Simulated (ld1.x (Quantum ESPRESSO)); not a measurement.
**Pseudopotential generation for hafnium: ultrasoft, PBEsol**

Aim: build the potential from the settings below, then test how well it stands in for the atom: other configurations, scattering, ghost states and the plane-wave cutoff that it needs.

Method: ld1.x (Quantum ESPRESSO) 7.5, PBEsol, scalar-relativistic.

**1. Settings**

Typed settings, in words:

| Quantity | Value |
| --- | --- |
| element | hafnium (Hf, Z = 72) |
| type | ultrasoft |
| frozen core | [Kr] 4d10 |
| valence charge | 26 |
| reference configuration | 4f14 5s2 5p6 5d1 6s0 6p0 (charge +3) |
| partial waves | 5s (bound): rcut 1.45, rcutus 1.55 bohr; 6s (bound, empty): rcut 1.45, rcutus 1.55 bohr; 5p (bound): rcut 1.70, rcutus 2.20 bohr; 6p (bound, empty): rcut 1.70, rcutus 2.20 bohr; 5d (bound): rcut 1.50, rcutus 1.60 bohr; 5d channel at -1.5 Ry: rcut 1.50, rcutus 1.60 bohr; 4f (bound): rcut 0.90, rcutus 1.05 bohr; 4f channel at 0.45 Ry: rcut 0.90, rcutus 1.05 bohr |
| local potential | all-electron potential smoothed inside 0.85 bohr (lloc = -1) |
| core correction | Bessel-smoothed model core inside 0.85 bohr |
| augmentation charge | PSQ, inside the norm-conserving radii |

The outer shells as boxes (Hund's rule for the drawing; the calculation is spin-unpolarised):

```
[Kr] core
4d [↑↓][↑↓][↑↓][↑↓][↑↓]
4f [↑↓][↑↓][↑↓][↑↓][↑↓][↑↓][↑↓]
5s [↑↓]
5p [↑↓][↑↓][↑↓]
5d [↑ ][  ][  ][  ][  ]
6s [  ]
6p [  ][  ][  ]
```

**2. The generation run**

Hf.in

```
 &input
   title='Hf', zed=72., rel=1, dft='PBESOL', iswitch=3,
   config='[Xe] 4f14 5d1 6s0 6p0',
   nld=4, rlderiv=2.40, eminld=-9.0, emaxld=5.0, deld=0.04
 /
 &inputp
   pseudotype=3, tm=.true., lloc=-1, rcloc=0.85,
   nlcc=.true., new_core_ps=.true., rcore=0.85,
   which_augfun='PSQ', rmatch_augfun_nc=.true.,
   file_pseudopw='Hf.UPF', file_wfcaegen='ae.wfc', file_wfcncgen='nc.wfc', file_beta='beta', file_chi='chi', file_wfcusgen='us.wfc'
 /
8
5S  1  0   2.00   0.00  1.45  1.55  0.0
6S  2  0   0.00   0.00  1.45  1.55  0.0
5P  2  1   6.00   0.00  1.70  2.20  0.0
6P  3  1   0.00   0.00  1.70  2.20  0.0
5D  3  2   1.00   0.00  1.50  1.60  0.0
5D  3  2   0.00  -1.50  1.50  1.60  0.0
4F  4  3  14.00   0.00  0.90  1.05  0.0
4F  4  3   0.00   0.45  0.90  1.05  0.0
 &test
   configts(1)='4f14 5s2 5p6 5d1 6s0 6p0'
 /
```

Started as:

```bash
$ ld1.x < Hf.in > Hf.out
```

Output in Hf.out (without the banner and most projector matrices):

```text
     Program LD1 v.7.5
     --------------------------- All-electron run ----------------------------

     Hf
     scalar relativistic calculation

     atomic number is 72.00
     dft =PBESOL   lsd =0 sic =0 latt =0  beta=0.20 tr2=1.0E-14
     Exchange-correlation= PBESOL
                           (   1   4  10   8   0   0   0)
     mesh =1271 r(mesh) =  99.31870 a.u. xmin = -7.00 dx = 0.01250
     1 Ry =  13.60569312 eV, c = 137.03599908

     n l     nl                  e(Ry)          e(Ha)          e(eV)
     1 0     1S 1( 2.00)     -4798.8154     -2399.4077    -65291.2093
     2 0     2S 1( 2.00)      -822.3794      -411.1897    -11189.0420
     2 1     2P 1( 6.00)      -722.3929      -361.1965     -9828.6561
     3 0     3S 1( 2.00)      -188.9131       -94.4565     -2570.2935
     3 1     3P 1( 6.00)      -159.0486       -79.5243     -2163.9664
     4 0     4S 1( 2.00)       -39.6413       -19.8207      -539.3475
     4 1     4P 1( 6.00)       -29.8444       -14.9222      -406.0538
     3 2     3D 1(10.00)      -123.7002       -61.8501     -1683.0271
     5 0     5S 1( 2.00)        -6.9322        -3.4661       -94.3179
     5 1     5P 1( 6.00)        -4.5976        -2.2988       -62.5531
     4 2     4D 1(10.00)       -17.1896        -8.5948      -233.8768
     4 3     4F 1(14.00)        -3.2480        -1.6240       -44.1917
     5 2     5D 1( 1.00)        -1.9917        -0.9958       -27.0982
     6 0     6S 1( 0.00)        -1.8930        -0.9465       -25.7559
     6 1     6P 1( 0.00)        -1.4013        -0.7006       -19.0656

     final scf error:  4.8E-15 reached in  30 iterations

     Etot =  -30144.097638 Ry,  -15072.048819 Ha, -410131.341934 eV

     Ekin =   33030.726882 Ry,   16515.363441 Ha,  449405.933591 eV
     Encl =  -74240.868657 Ry,  -37120.434329 Ha,-1010098.476137 eV
     Eh   =   11670.688487 Ry,    5835.344244 Ha,  158787.806095 eV
     Exc  =    -604.644351 Ry,    -302.322175 Ha,   -8226.605483 eV

     normalization and overlap integrals

     s(1S/1S) =  1.000000  <r> =   0.0190  <r2> =    0.0005  r(max) =   0.0120
     s(2S/2S) =  1.000000  <r> =   0.0804  <r2> =    0.0076  r(max) =   0.0679
     s(2P/2P) =  1.000000  <r> =   0.0717  <r2> =    0.0063  r(max) =   0.0556
     s(3S/3S) =  1.000000  <r> =   0.2087  <r2> =    0.0498  r(max) =   0.1917
     s(3P/3P) =  1.000000  <r> =   0.2086  <r2> =    0.0504  r(max) =   0.1893
     s(4S/4S) =  1.000000  <r> =   0.4683  <r2> =    0.2477  r(max) =   0.4375
     s(4P/4P) =  1.000000  <r> =   0.4978  <r2> =    0.2820  r(max) =   0.4599
     s(3D/3D) =  1.000000  <r> =   0.1890  <r2> =    0.0419  r(max) =   0.1550
     s(5S/5S) =  1.000000  <r> =   1.1301  <r2> =    1.4352  r(max) =   1.0109
     s(5P/5P) =  1.000000  <r> =   1.3221  <r2> =    1.9786  r(max) =   1.1599
     s(4D/4D) =  1.000000  <r> =   0.5354  <r2> =    0.3326  r(max) =   0.4716
     s(4F/4F) =  1.000000  <r> =   0.6733  <r2> =    0.5835  r(max) =   0.4542
     s(5D/5D) =  1.000000  <r> =   1.9286  <r2> =    4.3071  r(max) =   1.5657
     s(6S/6S) =  1.000000  <r> =   2.7748  <r2> =    8.5879  r(max) =   2.5177
     s(6P/6P) =  1.000000  <r> =   3.3575  <r2> =   12.5797  r(max) =   3.0751

     ------------------------ End of All-electron run ------------------------

     --------------------- Generating US pseudopotential ---------------------

      Generating local potential from pseudized AE potential:
      Matching radius rcloc =   0.8500

      Local pseudo, rcloc= 0.859 Estimated cut-off energy=    32.92 Ry

      Computing core charge for nlcc:

       r > 0.86 : true rho core
      Core charge pseudized with two Bessel functions
      Integrated core pseudo-charge :  18.37
      Wfc-us  5S rcutus= 1.566  Estimated cut-off energy=    21.60 Ry
      Wfc-us  6S rcutus= 1.566  Estimated cut-off energy=    41.36 Ry
      Wfc-us  5P rcutus= 2.222  Estimated cut-off energy=    17.58 Ry
      Wfc-us  6P rcutus= 2.222  Estimated cut-off energy=    33.13 Ry
      Wfc-us  5D rcutus= 1.605  Estimated cut-off energy=    43.12 Ry
      Wfc-us  5D rcutus= 1.605  Estimated cut-off energy=    44.00 Ry
      Wfc-us  4F rcutus= 1.050  Estimated cut-off energy=   144.67 Ry
      Wfc-us  4F rcutus= 1.050  Estimated cut-off energy=   236.91 Ry

     Q pseudized with Bessel functions
     Expected ecutrho=     747.1293 due to l1=  3   l2=  3

     ------------------- End of pseudopotential generation -------------------

     [... the all-electron block is printed once more ...]


     Computing logarithmic derivative in   2.40994
     Computing logarithmic derivative in   2.40994
     Computing the partial wave expansion
     R is outside the sphere for l=    0 j= 0.00
     R is outside the sphere for l=    0 j= 0.00
     R is outside the sphere for l=    1 j= 0.00
     R is outside the sphere for l=    1 j= 0.00
     R is outside the sphere for l=    2 j= 0.00
     R is outside the sphere for l=    2 j= 0.00
     R is outside the sphere for l=    3 j= 0.00
     R is outside the sphere for l=    3 j= 0.00

     ---------------------- Testing the pseudopotential ----------------------

     Hf
     scalar relativistic calculation

     atomic number is 72.00   valence charge is 26.00
     dft =PBESOL   lsd =0 sic =0 latt =0  beta=0.20 tr2=1.0E-14
     mesh =1271 r(mesh) =  99.31870 xmin = -7.00 dx = 0.01250

     n l     nl             e AE (Ry)        e PS (Ry)    De AE-PS (Ry)
     4 3     4F   1(14.00)       -3.24803       -3.24803        0.00000
     1 0     5S   1( 2.00)       -6.93224       -6.93224       -0.00000
     2 1     5P   1( 6.00)       -4.59757       -4.59757       -0.00000
     3 2     5D   1( 1.00)       -1.99168       -1.99168       -0.00000
     2 0     6S   1( 0.00)       -1.89303       -1.89302       -0.00001
     3 1     6P   1( 0.00)       -1.40130       -1.40130       -0.00000

     eps = 3.8E-16  iter =  6

     Etot =  -30144.097638 Ry,  -15072.048819 Ha, -410131.341934 eV
     Etotps =  -672.910356 Ry,    -336.455178 Ha,   -9155.411806 eV

     Ekin =     180.050018 Ry,      90.025009 Ha,    2449.705292 eV
     Encl =   -1623.895761 Ry,    -811.947881 Ha,  -22094.227393 eV
     Ehrt =     528.057303 Ry,     264.028652 Ha,    7184.585621 eV
     Ecxc =    -135.124699 Ry,     -67.562350 Ha,   -1838.465189 eV
     (Ecc =     -64.321230 Ry,     -32.160615 Ha,    -875.134917 eV)
     Epseu=     378.002783 Ry,     189.001391 Ha,    5142.989864 eV

     ---------------------- End of pseudopotential test ----------------------
```

Run time: 4.6 s. Hardware: 1 thread of Neoverse-V1, shared host. This counts the later configuration tests of the new file too.

All-electron and pseudo partial waves u(r) = r·R(r), from the program's wave files:

```
r (bohr)    5d AE   5d PS   4f AE   4f PS
   0.110   0.2208  0.0020  0.1831  0.0025
   0.220  -0.0014  0.0155  0.7222  0.0362
   0.330  -0.2845  0.0493  1.1094  0.1504
   0.440  -0.3298  0.1077  1.2323  0.3585
   0.550  -0.2029  0.1894  1.1890  0.6052
   0.660  -0.0084  0.2884  1.0740  0.7942
   0.770   0.1906  0.3951  0.9392  0.8563
   0.880   0.3658  0.4990  0.8078  0.7988
   0.990   0.5076  0.5910  0.6890  0.6892
   1.100   0.6156  0.6652  0.5850  0.5850
   1.210   0.6928  0.7195  0.4957  0.4957
   1.320   0.7437  0.7553  0.4196  0.4196
   1.430   0.7727  0.7759  0.3551  0.3551
   1.540   0.7841  0.7843  0.3005  0.3005
   1.650   0.7815  0.7815  0.2543  0.2543
   1.760   0.7680  0.7680  0.2153  0.2153
   1.870   0.7462  0.7462  0.1823  0.1823
   1.980   0.7183  0.7183  0.1544  0.1544
   2.090   0.6860  0.6860  0.1307  0.1307
   2.200   0.6509  0.6509  0.1107  0.1107
   2.310   0.6141  0.6141  0.0938  0.0938
   2.420   0.5766  0.5766  0.0794  0.0794
   2.530   0.5390  0.5390  0.0673  0.0673
   2.640   0.5020  0.5020  0.0570  0.0570
   2.750   0.4660  0.4660  0.0483  0.0483
   2.860   0.4312  0.4312  0.0409  0.0409
```

(Continued in part 2 of 2.)
